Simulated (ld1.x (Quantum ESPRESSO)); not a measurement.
**A PAW potential for curium, from input to tests**

Task: generate the file, and judge it by its errors in other configurations, its logarithmic derivatives, its ghosts and its cutoff.

Method: ld1.x (Quantum ESPRESSO) 7.5, PBEsol, scalar-relativistic.

**1. The design**

Typed settings, in words:

| Item | Value |
| --- | --- |
| element | curium (Cm, Z = 96) |
| type | PAW |
| frozen core | [Xe] 4f14 5d10 |
| valence charge | 18 |
| reference configuration | 5f7 6s2 6p6 6d1 7s0 7p0 (charge +2) |
| partial waves | 6s (bound): rcut 1.80, rcutus 2.30 bohr; 7s (bound, empty): rcut 1.80, rcutus 2.30 bohr; 6p (bound): rcut 2.15, rcutus 2.85 bohr; 7p (bound, empty): rcut 2.15, rcutus 2.85 bohr; 6d (bound): rcut 2.30, rcutus 3.00 bohr; 6d channel at 0.3 Ry: rcut 2.30, rcutus 3.00 bohr; 5f (bound): rcut 0.90, rcutus 1.00 bohr; 5f channel at -1.1 Ry: rcut 0.90, rcutus 1.00 bohr |
| local potential | all-electron potential smoothed inside 2.60 bohr (lloc = -2) |
| core correction | Bessel-smoothed model core, default radius (core density twice the valence density) |
| augmentation charge | BESSEL, radius 0.85 bohr |

The outer shells as boxes (Hund's rule for the drawing; the calculation is spin-unpolarised):

```
[Xe] core
4f [↑↓][↑↓][↑↓][↑↓][↑↓][↑↓][↑↓]
5d [↑↓][↑↓][↑↓][↑↓][↑↓]
5f [↑ ][↑ ][↑ ][↑ ][↑ ][↑ ][↑ ]
6s [↑↓]
6p [↑↓][↑↓][↑↓]
6d [↑ ][  ][  ][  ][  ]
7s [  ]
7p [  ][  ][  ]
```

The nodes and maxima of the atom's own shells, from an earlier all-electron run, set the scale for the radii.

All-electron outer shells of the reference configuration (PBEsol, scalar-relativistic, ld1.x):

```tsv
shell	level (eV)	outermost node (bohr)	outermost maximum (bohr)
5p	-261.27	0.38	0.65
5d	-134.87	0.40	0.73
6s	-70.04	0.72	1.23
6p	-39.84	0.82	1.49
5f	-20.67	0.40	0.91
7s	-15.79	1.59	2.96
6d	-14.50	0.98	2.11
7p	-10.35	2.00	3.90
```

**2. The generation run**

Input file Cm.in:

```
 &input
   title='Cm', zed=96., rel=1, dft='PBESOL', iswitch=3,
   config='[Rn] 5f7 6d1 7s0 7p0',
   nld=4, rlderiv=3.25, eminld=-7.0, emaxld=5.0, deld=0.02
 /
 &inputp
   pseudotype=3, lpaw=.true., tm=.true., lloc=-2, rcloc=2.60,
   nlcc=.true., new_core_ps=.true.,
   which_augfun='BESSEL', rmatch_augfun=0.85,
   file_pseudopw='Cm.UPF', file_wfcaegen='ae.wfc', file_wfcncgen='nc.wfc', file_beta='beta', file_chi='chi', file_wfcusgen='us.wfc'
 /
8
6S  1  0   2.00   0.00  1.80  2.30  0.0
7S  2  0   0.00   0.00  1.80  2.30  0.0
6P  2  1   6.00   0.00  2.15  2.85  0.0
7P  3  1   0.00   0.00  2.15  2.85  0.0
6D  3  2   1.00   0.00  2.30  3.00  0.0
6D  3  2   0.00   0.30  2.30  3.00  0.0
5F  4  3   7.00   0.00  0.90  1.00  0.0
5F  4  3   0.00  -1.10  0.90  1.00  0.0
 &test
   configts(1)='5f7 6s2 6p6 6d1 7s0 7p0'
 /
```

Command:

```console
$ ld1.x < Cm.in > Cm.out
```

Output in Cm.out (without the banner and most projector matrices):

```text
     Program LD1 v.7.5
     --------------------------- All-electron run ----------------------------

     Cm
     scalar relativistic calculation

     atomic number is 96.00
     dft =PBESOL   lsd =0 sic =0 latt =0  beta=0.20 tr2=1.0E-14
     Exchange-correlation= PBESOL
                           (   1   4  10   8   0   0   0)
     mesh =1295 r(mesh) = 100.54967 a.u. xmin = -7.00 dx = 0.01250
     1 Ry =  13.60569312 eV, c = 137.03599908

     n l     nl                  e(Ry)          e(Ha)          e(eV)
     1 0     1S 1( 2.00)     -9478.3007     -4739.1503   -128958.8500
     2 0     2S 1( 2.00)     -1802.6708      -901.3354    -24526.5850
     2 1     2P 1( 6.00)     -1472.5885      -736.2942    -20035.5869
     3 0     3S 1( 2.00)      -462.3062      -231.1531     -6289.9956
     3 1     3P 1( 6.00)      -371.7000      -185.8500     -5057.2363
     4 0     4S 1( 2.00)      -121.6588       -60.8294     -1655.2523
     4 1     4P 1( 6.00)       -92.1424       -46.0712     -1253.6619
     3 2     3D 1(10.00)      -298.6696      -149.3348     -4063.6070
     5 0     5S 1( 2.00)       -28.5309       -14.2654      -388.1826
     5 1     5P 1( 6.00)       -19.2032        -9.6016      -261.2730
     4 2     4D 1(10.00)       -64.3776       -32.1888      -875.9024
     6 0     6S 1( 2.00)        -5.1477        -2.5738       -70.0375
     5 2     5D 1(10.00)        -9.9124        -4.9562      -134.8644
     4 3     4F 1(14.00)       -35.5903       -17.7951      -484.2303
     6 1     6P 1( 6.00)        -2.9284        -1.4642       -39.8422
     5 3     5F 1( 7.00)        -1.5194        -0.7597       -20.6727
     6 2     6D 1( 1.00)        -1.0658        -0.5329       -14.5014
     7 0     7S 1( 0.00)        -1.1604        -0.5802       -15.7877
     7 1     7P 1( 0.00)        -0.7606        -0.3803       -10.3485

     final scf error:  2.3E-15 reached in  35 iterations

     Etot =  -62435.007173 Ry,  -31217.503586 Ha, -849471.547727 eV

     Ekin =   75002.952099 Ry,   37501.476049 Ha, 1020467.149573 eV
     Encl = -159399.260654 Ry,  -79699.630327 Ha,-2168737.424494 eV
     Eh   =   22965.959678 Ry,   11482.979839 Ha,  312467.799652 eV
     Exc  =   -1004.658295 Ry,    -502.329148 Ha,  -13669.072458 eV

     normalization and overlap integrals

     s(1S/1S) =  1.000000  <r> =   0.0128  <r2> =    0.0002  r(max) =   0.0075
     s(2S/2S) =  1.000000  <r> =   0.0536  <r2> =    0.0034  r(max) =   0.0450
     s(2P/2P) =  1.000000  <r> =   0.0507  <r2> =    0.0031  r(max) =   0.0392
     s(3S/3S) =  1.000000  <r> =   0.1386  <r2> =    0.0220  r(max) =   0.1285
     s(3P/3P) =  1.000000  <r> =   0.1439  <r2> =    0.0241  r(max) =   0.1318
     s(4S/4S) =  1.000000  <r> =   0.2987  <r2> =    0.1006  r(max) =   0.2860
     s(4P/4P) =  1.000000  <r> =   0.3239  <r2> =    0.1190  r(max) =   0.3082
     s(3D/3D) =  1.000000  <r> =   0.1312  <r2> =    0.0201  r(max) =   0.1079
     s(5S/5S) =  1.000000  <r> =   0.6126  <r2> =    0.4194  r(max) =   0.5831
     s(5P/5P) =  1.000000  <r> =   0.6923  <r2> =    0.5377  r(max) =   0.6526
     s(4D/4D) =  1.000000  <r> =   0.3352  <r2> =    0.1291  r(max) =   0.3082
     s(6S/6S) =  1.000000  <r> =   1.3425  <r2> =    2.0130  r(max) =   1.2345
     s(5D/5D) =  1.000000  <r> =   0.8045  <r2> =    0.7347  r(max) =   0.7303
     s(4F/4F) =  1.000000  <r> =   0.3275  <r2> =    0.1250  r(max) =   0.2653
     s(6P/6P) =  1.000000  <r> =   1.6699  <r2> =    3.1340  r(max) =   1.4891
     s(5F/5F) =  1.000000  <r> =   1.2162  <r2> =    1.8072  r(max) =   0.9145
     s(6D/6D) =  1.000000  <r> =   2.5908  <r2> =    7.7231  r(max) =   2.1131
     s(7S/7S) =  1.000000  <r> =   3.3025  <r2> =   12.1595  r(max) =   2.9614
     s(7P/7P) =  1.000000  <r> =   4.3169  <r2> =   20.7629  r(max) =   3.8987

     ------------------------ End of All-electron run ------------------------

     --------------------- Generating PAW atomic setup --------------------

      Generating local potential from pseudized AE potential:
      Matching radius rcloc =   2.6000
      Enforcing V''(0)=0 (lloc=-2)

      Local pseudo, rcloc= 2.613 Estimated cut-off energy=     4.60 Ry

      Computing core charge for nlcc:

       r > 0.96 : true rho core
      Core charge pseudized with two Bessel functions
      Integrated core pseudo-charge :  30.42
      Wfc-us  6S rcutus= 2.306  Estimated cut-off energy=    10.72 Ry
      Wfc-us  7S rcutus= 2.306  Estimated cut-off energy=    21.76 Ry
      Wfc-us  6P rcutus= 2.817  Estimated cut-off energy=    11.02 Ry
      Wfc-us  7P rcutus= 2.817  Estimated cut-off energy=    20.64 Ry
      Wfc-us  6D rcutus= 3.036  Estimated cut-off energy=    12.62 Ry
      Wfc-us  6D rcutus= 3.036  Estimated cut-off energy=    21.81 Ry
      Wfc-us  5F rcutus= 1.011  Estimated cut-off energy=   150.37 Ry
      Wfc-us  5F rcutus= 1.011  Estimated cut-off energy=   151.27 Ry

     Required augmentation: BESSEL   radius:    0.850000
     Suggested rho cutoff for augmentation: 209.46 Ry

     Estimated PAW energy =-1164.980099 Ryd

     The PAW screened D coefficients
    -0.61931     0.78009     0.00000     0.00000     0.00000     0.00000
     0.00000     0.00000
     0.78009     0.23630     0.00000     0.00000     0.00000     0.00000
     0.00000     0.00000
     0.00000     0.00000    -1.42371     0.18009     0.00000     0.00000
     0.00000     0.00000
     0.00000     0.00000     0.18009    -0.29236     0.00000     0.00000
     0.00000     0.00000
     0.00000     0.00000     0.00000     0.00000    -0.24107    -0.10837
     0.00000     0.00000
     0.00000     0.00000     0.00000     0.00000    -0.10837    -0.36688
     0.00000     0.00000
     0.00000     0.00000     0.00000     0.00000     0.00000     0.00000
   -12.26765    -9.35066
     0.00000     0.00000     0.00000     0.00000     0.00000     0.00000
    -9.35066    -7.15375

     The PAW descreened D coefficients (US)
    -2.88814    -1.68910     0.00000     0.00000     0.00000     0.00000
     0.00000     0.00000
    -1.68910    -1.73102     0.00000     0.00000     0.00000     0.00000
     0.00000     0.00000
     0.00000     0.00000     0.24144    -1.88886     0.00000     0.00000
     0.00000     0.00000
     0.00000     0.00000    -1.88886    -3.00325     0.00000     0.00000
     0.00000     0.00000
     0.00000     0.00000     0.00000     0.00000     0.12873    -0.80892
     0.00000     0.00000
     0.00000     0.00000     0.00000     0.00000    -0.80892    -1.98980
     0.00000     0.00000
     0.00000     0.00000     0.00000     0.00000     0.00000     0.00000
   -11.58878    -8.83049
     0.00000     0.00000     0.00000     0.00000     0.00000     0.00000
    -8.83049    -6.75398

     ------------------- End of pseudopotential generation -------------------

     [... the all-electron block is printed once more ...]


     Computing logarithmic derivative in   3.25249
     Computing logarithmic derivative in   3.25249
     Computing the partial wave expansion
     R is outside the sphere for l=    0 j= 0.00
     R is outside the sphere for l=    0 j= 0.00
     R is outside the sphere for l=    1 j= 0.00
     R is outside the sphere for l=    1 j= 0.00
     R is outside the sphere for l=    2 j= 0.00
     R is outside the sphere for l=    2 j= 0.00
     R is outside the sphere for l=    3 j= 0.00
     R is outside the sphere for l=    3 j= 0.00

     ---------------------- Testing the pseudopotential ----------------------

     Cm
     scalar relativistic calculation

     atomic number is 96.00   valence charge is 18.00
     dft = SLA  PW   PSX  PSC   lsd =0 sic =0 latt =0  beta=0.20 tr2=1.0E-14
     mesh =1295 r(mesh) = 100.54967 xmin = -7.00 dx = 0.01250

     n l     nl             e AE (Ry)        e PS (Ry)    De AE-PS (Ry)
     4 3     5F   1( 7.00)       -1.51942       -1.51942       -0.00000
     1 0     6S   1( 2.00)       -5.14766       -5.14766       -0.00000
     2 1     6P   1( 6.00)       -2.92835       -2.92835       -0.00000
     3 2     6D   1( 1.00)       -1.06583       -1.06583        0.00000
     2 0     7S   1( 0.00)       -1.16038       -1.16038        0.00000
     3 1     7P   1( 0.00)       -0.76060       -0.76060       -0.00000

     eps = 6.3E-15  iter =  7

     Etot =  -62435.007173 Ry,  -31217.503586 Ha, -849471.547727 eV
     Etotps = -1164.980101 Ry,    -582.490051 Ha,  -15850.361749 eV

     Ekin =     390.464714 Ry,     195.232357 Ha,    5312.543080 eV
     Encl =    -707.287634 Ry,    -353.643817 Ha,   -9623.138500 eV
     Ehrt =     156.501117 Ry,      78.250558 Ha,    2129.306169 eV
     Ecxc =   -1004.658298 Ry,    -502.329149 Ha,  -13669.072499 eV
     (Ecc =     -99.904289 Ry,     -49.952145 Ha,   -1359.267104 eV)

     ---------------------- End of pseudopotential test ----------------------
```

It took 1.8 s on 1 thread of Neoverse-V1, shared host. (Generation and the later configuration tests together.)

All-electron and pseudo partial waves u(r) = r·R(r), from the program's wave files:

```
r (bohr)    7s AE    7s PS
   0.150  -0.0052   0.2616
   0.300   0.0687   0.4926
   0.450  -0.2021   0.6673
   0.600  -0.1407   0.7687
   0.750   0.0848   0.7905
   0.900   0.2661   0.7377
   1.050   0.3365   0.6240
   1.200   0.3072   0.4689
   1.350   0.2120   0.2933
   1.500   0.0825   0.1161
   1.650  -0.0576  -0.0490
   1.800  -0.1929  -0.1941
   1.950  -0.3142  -0.3168
   2.100  -0.4172  -0.4181
   2.250  -0.5002  -0.5002
   2.400  -0.5634  -0.5634
   2.550  -0.6084  -0.6084
   2.700  -0.6370  -0.6370
   2.850  -0.6517  -0.6517
   3.000  -0.6546  -0.6546
   3.150  -0.6478  -0.6478
   3.300  -0.6332  -0.6332
   3.450  -0.6127  -0.6127
   3.600  -0.5877  -0.5877
   3.750  -0.5594  -0.5594
   3.900  -0.5290  -0.5290
```

**3. Transferability test**

Input file Cm.test.in:

```
 &input
   title='Cm', zed=96., rel=1, dft='PBESOL', iswitch=2,
   config='[Rn] 5f7 6d1 7s0 7p0'
 /
 &test
   file_pseudo='Cm.UPF', nconf=8,
   configts(1)='5f7 6s2 6p6 6d1 7s0 7p0',
   configts(2)='5f7 6s2 6p6 6d1 7s2 7p0',
   configts(3)='5f7 6s2 6p6 6d1 7s1 7p0',
   configts(4)='5f7 6s2 6p6 6d0 7s0 7p0',
   configts(5)='5f8 6s2 6p6 6d0 7s2 7p0',
   configts(6)='5f7 6s2 6p6 6d1 7s1.5 7p0',
   configts(7)='5f6 6s2 6p6 6d2 7s1 7p0',
   configts(8)='5f7 6s2 6p6 6d0 7s2 7p0'
 /
```

Command:

```console
$ ld1.x < Cm.test.in > Cm.test.out
```

Cm.test.out, the pseudopotential blocks:

```text
     ---------------------- Testing the pseudopotential ----------------------

     Cm
     scalar relativistic calculation

     atomic number is 96.00   valence charge is 18.00
     dft =SLA  PW   PSX  PSC   lsd =0 sic =0 latt =0  beta=0.20 tr2=1.0E-14
     mesh =1295 r(mesh) = 100.54967 xmin = -7.00 dx = 0.01250

     n l     nl             e AE (Ry)        e PS (Ry)    De AE-PS (Ry)
     4 3     5F   1( 7.00)       -1.51942       -1.51942       -0.00000
     1 0     6S   1( 2.00)       -5.14766       -5.14766       -0.00000
     2 1     6P   1( 6.00)       -2.92835       -2.92835       -0.00000
     3 2     6D   1( 1.00)       -1.06583       -1.06583        0.00000
     2 0     7S   1( 0.00)       -1.16038       -1.16038        0.00000
     3 1     7P   1( 0.00)       -0.76060       -0.76060       -0.00000

     eps = 5.0E-15  iter =  8

     Etot =  -62435.007172 Ry,  -31217.503586 Ha, -849471.547716 eV
     Etotps = -1164.980100 Ry,    -582.490050 Ha,  -15850.361737 eV

     Ekin =     390.464716 Ry,     195.232358 Ha,    5312.543107 eV
     Encl =    -707.287635 Ry,    -353.643818 Ha,   -9623.138514 eV
     Ehrt =     156.501117 Ry,      78.250558 Ha,    2129.306168 eV
     Ecxc =   -1004.658298 Ry,    -502.329149 Ha,  -13669.072499 eV
     (Ecc =     -99.904289 Ry,     -49.952145 Ha,   -1359.267104 eV)

     ---------------------- End of pseudopotential test ----------------------
```

7 tests gave no usable energy difference (5f7 6s2 6p6 6d1 7s2 7p0; 5f7 6s2 6p6 6d1 7s1 7p0; 5f7 6s2 6p6 6d0 7s0 7p0; 5f8 6s2 6p6 6d0 7s2 7p0; others); the test run stopped with "negative rho".

**4. Does it scatter like the atom?**

Taken from the files of the generation run. The phase is arctan(r·u′/u) with u = r·R, unwrapped, with energies in Ry. A pole is an energy at which the radial function vanishes at the test radius. The pseudo phase is shifted by a multiple of π to meet the all-electron one at the reference energy. Levels narrower than the energy grid can be missing from the poles. The last column is the largest difference on the grid between −1 and +1 Ry.

```tsv
channel	radius (bohr)	reference (Ry)	poles AE	poles PS	window around the reference with phases within 0.05 rad (Ry)	largest difference near zero (rad)
s	3.25	-1.16	-5.13, 0.40	-5.13, 0.40	below 3.2	0.000
p	3.25	-0.76	-2.84, 1.97	-2.84, 1.82	below 3.0	0.008
d	3.25	-1.07	-0.51, 4.33	-0.51, 3.62	below 1.4	0.002
f	3.25	-1.52	-1.49, 2.15	-1.49, 2.18	below 3.8	0.005
```

Phases (rad) along the scan:

```
E (Ry)    p AE    p PS    s AE    s PS
 -7.00   1.439   1.439   1.436   1.436
 -6.48   1.432   1.432   1.428   1.428
 -5.96   1.424   1.424   1.418   1.418
 -5.44   1.413   1.413   1.399   1.399
 -4.92   1.400   1.400  -1.725  -1.725
 -4.40   1.382   1.382  -1.752  -1.752
 -3.88   1.353   1.353  -1.775  -1.775
 -3.36   1.276   1.275  -1.806  -1.806
 -2.84  -1.572  -1.572  -1.854  -1.854
 -2.32  -1.772  -1.772  -1.943  -1.943
 -1.80  -1.852  -1.852  -2.170  -2.170
 -1.28  -1.970  -1.971  -3.195  -3.195
 -0.76  -2.269  -2.269  -4.337  -4.337
 -0.24  -3.394  -3.400  -4.592  -4.592
  0.28  -4.299  -4.307  -4.695  -4.695
  0.80  -4.537  -4.545  -4.761  -4.760
  1.32  -4.639  -4.649  -4.818  -4.817
  1.84  -4.700  -4.715  -4.885  -4.883
  2.36  -4.746  -4.770  -4.992  -4.988
  2.88  -4.789  -4.833  -5.260  -5.245
  3.40  -4.838  -4.938  -6.416  -6.354
  3.92  -4.910  -5.269  -7.402  -7.388
  4.44  -5.053  -7.047  -7.630  -7.625
  4.96  -5.551  -7.601  -7.721  -7.720
```

**5. Cutoff and ghost test in a Bessel basis**

This step uses the generator's waves and projectors in a separate script. Basis: spherical Bessel functions vanishing at 20 bohr, q² up to the cutoff; potential fixed at the reference.

All-electron valence levels (Ry): 6s -5.1477, 7s -1.1604, 6p -2.9284, 7p -0.7606, 6d -1.0658, 5f -1.5194. The lowest levels of each channel (Ry) by cutoff; the last column sums, over occupied levels, occupation times the distance from the level at 400 Ry. A positive value at high cutoff is not a bound level.

```
cutoff (Ry)     s #1     s #2     p #1     p #2     d #1     f #1  Σ f·Δε (mRy)
          8  -5.1371  -1.1215  -2.9224  -0.7083  -1.0610  -0.3448        8285.1
         15  -5.1471  -1.1556  -2.9281  -0.7577  -1.0657  -0.3644        8088.7
         25  -5.1476  -1.1602  -2.9283  -0.7604  -1.0658  -0.3888        7915.8
         40  -5.1477  -1.1604  -2.9284  -0.7606  -1.0658  -0.4695        7350.9
         55  -5.1477  -1.1604  -2.9284  -0.7606  -1.0658  -0.7659        5275.8
         90  -5.1477  -1.1604  -2.9284  -0.7606  -1.0658  -1.4170         718.0
        120  -5.1477  -1.1604  -2.9284  -0.7606  -1.0658  -1.5141          38.8
        160  -5.1477  -1.1604  -2.9284  -0.7606  -1.0658  -1.5182           9.7
        180  -5.1477  -1.1604  -2.9284  -0.7606  -1.0658  -1.5186           7.3
        260  -5.1477  -1.1604  -2.9284  -0.7606  -1.0658  -1.5194           1.1
        300  -5.1477  -1.1604  -2.9284  -0.7606  -1.0658  -1.5195           0.6
        400  -5.1477  -1.1604  -2.9284  -0.7606  -1.0658  -1.5196           0.0
```

The sum stays within 10 mRy from 160 Ry and within 1 mRy from 300 Ry. The sum leaves out empty levels, which can need more. Ghost test: no level below the all-electron spectrum of its channel (s, p, d, f tested).

**6. Summary of results**

| quantity | value |
| --- | --- |
| cutoffs for 10 and 1 mRy, occupied levels | 160 Ry and 300 Ry |
| bound ghosts | none found |
| configuration tests | no usable energy difference |
| largest phase difference near zero energy, channels read | 0.008 rad |
| lowest eigenvalue of the overlap (Bessel basis) | 0.077 (s) |

In words: The test run broke off, so later configurations gave nothing; no test gave an energy difference. By its cutoff, 160 Ry for the looser tolerance, it is very hard. The slowest occupied level is 5f: taken alone it needs 200 Ry to come within 1 mRy, against 12 Ry for 6s. The Bessel-basis test finds no level below the valence levels. Near zero energy the phases of the channels with partial waves agree within 0.008 rad.
